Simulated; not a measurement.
# Cd2Cl3: from a guess to a relaxed structure, part 2 of 2

Aim: relax a trial structure of Cd2Cl3 and see where it ends.

DFT PBE, scalar-relativistic, plane waves, PAW. The steps go on from the part before.

### 4 Relaxation on the finer mesh

The end of the coarse run is made exact in the group found at a tolerance of 0.06 Å and reduced to its primitive cell.

Contents of input.yaml:

```yaml
crystal:
  lattice:
    - [5.1897703999, 0.0, 0.0]
    - [0.0, 5.1897703999, 0.0]
    - [0.0, 0.0, 5.1897703999]
  atoms:
    - { symbol: Cd, position: [0.0, 0.0, 0.0] }
    - { symbol: Cd, position: [0.5, 0.5, 0.5] }
    - { symbol: Cl, position: [0.5, 0.0, 0.0] }
    - { symbol: Cl, position: [0.0, 0.5, 0.0] }
    - { symbol: Cl, position: [0.0, 0.0, 0.5] }
basis:
  ecutwfc: 420
kpoints:
  mp_grid: { grid: [8, 8, 8] }
hamiltonian:
  xc: pbe
scf:
  occupations: { method: gaussian, width: 0.1 }
output:
  forces: true
  stress: true
  eigenvalues: true
relax:
  adjacent_minimum: "off"
  f_tol: 0.01
  max_steps: 80
  cell: { stress_tol: 0.05 }
```

Started as:

```bash
$ dft run input.yaml --threads 1 --pin off --max-ram 2048MiB --backend cpu --events-out ev --progress --plain --runs-dir out
```

Log (excerpt; [...] marks lines left out):

```text
Warning: RAYON_NUM_THREADS=1 ignored (pool sized by the plan → 1); use --threads N
[...]
Pseudopotentials: kind: paw
Pseudopotential: Cd, paw, valence charge 20, recommended cutoff 420 eV (normal), Cd.paw
Pseudopotential: Cl, paw, valence charge 7, recommended cutoff 420 eV (normal), Cl.paw
Functional definition: PBE
[...]
Crystal: 5 atoms, lattice volume = 139.780 Å³
Basis set: ecut = 420 eV, 2777 PW (Γ), exchange–correlation on 72×72×72 points (8 copies of the dense FFT grid, shifted against one another)
Bands: 37, of which v1, the nominal top of the filled ones, is band 31 counted from 1 (30 counted from 0)
Symmetry: 48 space group operations
Space group: Pm-3m (ITA 221), of the structure as read, at distance tolerance 5.2e-5 Å
k-points: 35 of 512
[...]
SCF iter   1: F=—  HF=-19750.622809 eV  |F-HF|=—  |Δ(HF+E_count)|=         —  Δρ=8.66e-4  dr2=2.90e-3  ethr=1.77e-3  ⟨swp⟩=6.7  Hψ=5205  notcnv=0  defer=2
[...]
        0.023640       0.000000       0.000000
        0.000000       0.023640       0.000000
        0.000000       0.000000       0.023640
  P = ⅓ Tr σ = 0.0236 GPa (0.236 kbar)
--- Band table (eV; the first three rows and the last of 35) ---
[...]
--- Relaxed structure (2 steps of the walk, 2 accepted, 1 SCFs on fresh bases) ---
  F+E_penalty+E_count = -19750.62437054 eV   max|allowed force component| = 2.722e-29 eV/Å   (the final SCF, on the basis selected at the relaxed cell)
  cell:  # Å, volume = 140.0932 Å³
    - [5.193646538665395, -8.024708101613482e-36, -4.012354050806741e-36]
    - [-8.024708101613482e-36, 5.193646538665395, 0.0]
    - [2.8086478355647186e-35, 0.0, 5.193646538665395]
  atoms:
    - { symbol: Cd, position: [-8.504402152304193e-37, -4.155560142603185e-37, -4.832046677445567e-39] }
    - { symbol: Cd, position: [0.5, 0.5, 0.5] }
    - { symbol: Cl, position: [0.5, -5.013248427849777e-38, -4.8320466774455165e-39] }
    - { symbol: Cl, position: [-1.3336448829749756e-36, 0.5, 1.932818670978225e-38] }
    - { symbol: Cl, position: [-1.043722082328242e-36, -1.7093365121463685e-37, 0.5] }
```

It took 26 s on 1 thread of Arm Neoverse V2, shared host; peak memory 0.44 GiB.

Relaxation path:

| step | E - E(step 1) (eV/cell) | largest force component (eV/Å) | pressure (GPa) | volume (Å³) |
| --- | --- | --- | --- | --- |
| 1 | 0.0000 | 0.0000 | 0.10 | 139.78 |
| 2 | -0.0001 | 0.0000 | 0.02 | 140.09 |
| 3 | -0.0001 | 0.0000 | 0.02 | 140.09 |

Step 1 is the start. Step 3 repeats the geometry before it on a plane-wave basis chosen anew for that cell, so its energy need not be comparable with the rows above.

|  | before | after | change |
| --- | --- | --- | --- |
| a (Å) | 5.190 | 5.194 | +0.1 % |
| b (Å) | 5.190 | 5.194 | +0.1 % |
| c (Å) | 5.190 | 5.194 | +0.1 % |
| volume (Å³/atom) | 27.96 | 28.02 | +0.2 % |
| shortest distance (Å) | 2.595 | 2.597 | +0.1 % |
| space group (0.01 Å) | Pm-3m | Pm-3m | same |

Forces and stress were held to the start's 48 operations: a distortion of lower symmetry was not tested.

### 5 Changing settings: ecutrho_ratio 9

Changes to input.yaml since step 4:

```diff
@@ -13,2 +13,3 @@
   ecutwfc: 420
+  ecutrho_ratio: 9
 kpoints:
@@ -21,4 +22,4 @@
   forces: true
+  eigenvalues: true
   stress: true
-  eigenvalues: true
 relax:
```

Started as:

```bash
$ dft run input.yaml --threads 1 --pin off --max-ram 2048MiB --backend cpu --events-out ev --progress --plain --runs-dir out
```

Log (excerpt; [...] marks lines left out):

```text
Warning: RAYON_NUM_THREADS=1 ignored (pool sized by the plan → 1); use --threads N
[...]
Pseudopotentials: kind: paw
Pseudopotential: Cd, paw, valence charge 20, recommended cutoff 420 eV (normal), Cd.paw
Pseudopotential: Cl, paw, valence charge 7, recommended cutoff 420 eV (normal), Cl.paw
Functional definition: PBE
[...]
Crystal: 5 atoms, lattice volume = 139.780 Å³
Basis set: ecut = 420 eV, 2777 PW (Γ), exchange–correlation on 108×108×108 points (8 copies of the dense FFT grid, shifted against one another)
Bands: 37, of which v1, the nominal top of the filled ones, is band 31 counted from 1 (30 counted from 0)
Symmetry: 48 space group operations
Space group: Pm-3m (ITA 221), of the structure as read, at distance tolerance 5.2e-5 Å
k-points: 35 of 512
[...]
SCF iter   1: F=—  HF=-19750.623010 eV  |F-HF|=—  |Δ(HF+E_count)|=         —  Δρ=8.67e-4  dr2=2.89e-3  ethr=1.77e-3  ⟨swp⟩=6.6  Hψ=5204  notcnv=0  defer=2
[...]
--- Stress (GPa, compression-positive) ---
        0.023649       0.000000       0.000000
        0.000000       0.023649       0.000000
        0.000000       0.000000       0.023649
  P = ⅓ Tr σ = 0.0236 GPa (0.236 kbar)
--- Band table (eV; the first three rows and the last of 35) ---
[...]
--- Relaxed structure (2 steps of the walk, 2 accepted, 1 SCFs on fresh bases) ---
  F+E_penalty+E_count = -19750.62437077 eV   max|allowed force component| = 1.383e-29 eV/Å   (the final SCF, on the basis selected at the relaxed cell)
  cell:  # Å, volume = 140.0932 Å³
    - [5.193646554275089, 1.6049416203226965e-35, 0.0]
    - [6.419766481290786e-35, 5.193646554275089, 0.0]
    - [0.0, 0.0, 5.193646554275089]
  atoms:
    - { symbol: Cd, position: [5.411892278739032e-37, -1.9328186709782257e-38, -4.348842009701009e-38] }
    - { symbol: Cd, position: [0.5, 0.5, 0.5] }
    - { symbol: Cl, position: [0.5, 7.8520758508491e-39, -4.348842009701009e-38] }
    - { symbol: Cl, position: [-4.252201076152095e-37, 0.5, -1.9328186709782264e-38] }
    - { symbol: Cl, position: [-4.252201076152096e-37, -6.462862431083442e-38, 0.5] }
```

Run time: 27 s. Hardware: 1 thread of Arm Neoverse V2, shared host; peak memory 0.55 GiB.

| run | ending | energy change | pressure (GPa) | gap (eV) | force (eV/Å) | cycles | time |
| --- | --- | --- | --- | --- | --- | --- | --- |
| step 4 | converged | 0 | 0.0 | 0.00 | 0.00 | - | 26 s |
| variant | converged | 0.0 meV/atom | 0.0 | 0.00 | 0.00 | - | 27 s |

Changing the numerical grids hardly moves the energy: 0.0 meV/atom.

### 6 Summary of results

This closing draws on all 2 parts. Changes of volume or cell count from the first structure of part 1.

```
                                                              quantity                                                                      value
                                symmetry at the end (tolerance 0.05 Å)                                                space group Pm-3m (No. 221)
                                                     conventional cell  a = 5.194 Å, b = 5.194 Å, c = 5.194 Å, α = 90.00°, β = 90.00°, γ = 90.00°
                                                                volume                                                              28.02 Å³/atom
energy over the elements (uncorrected; H, N, O, F and Cl as molecules)                                                              -0.68 eV/atom
                                                       gap on the mesh                                                               none (metal)
```

What this shows: The space group Pm-3m (No. 221) is kept, and the volume per atom shrinks by 7.0 % from the first guess. It lies below the elements, which doesn't yet make it stable: competing phases were not computed in this session. No finished test with a distortion of lower symmetry is shown, so the end may be a saddle point. Spin polarisation is off in the runs that give these values; a magnetic solution could lie lower.
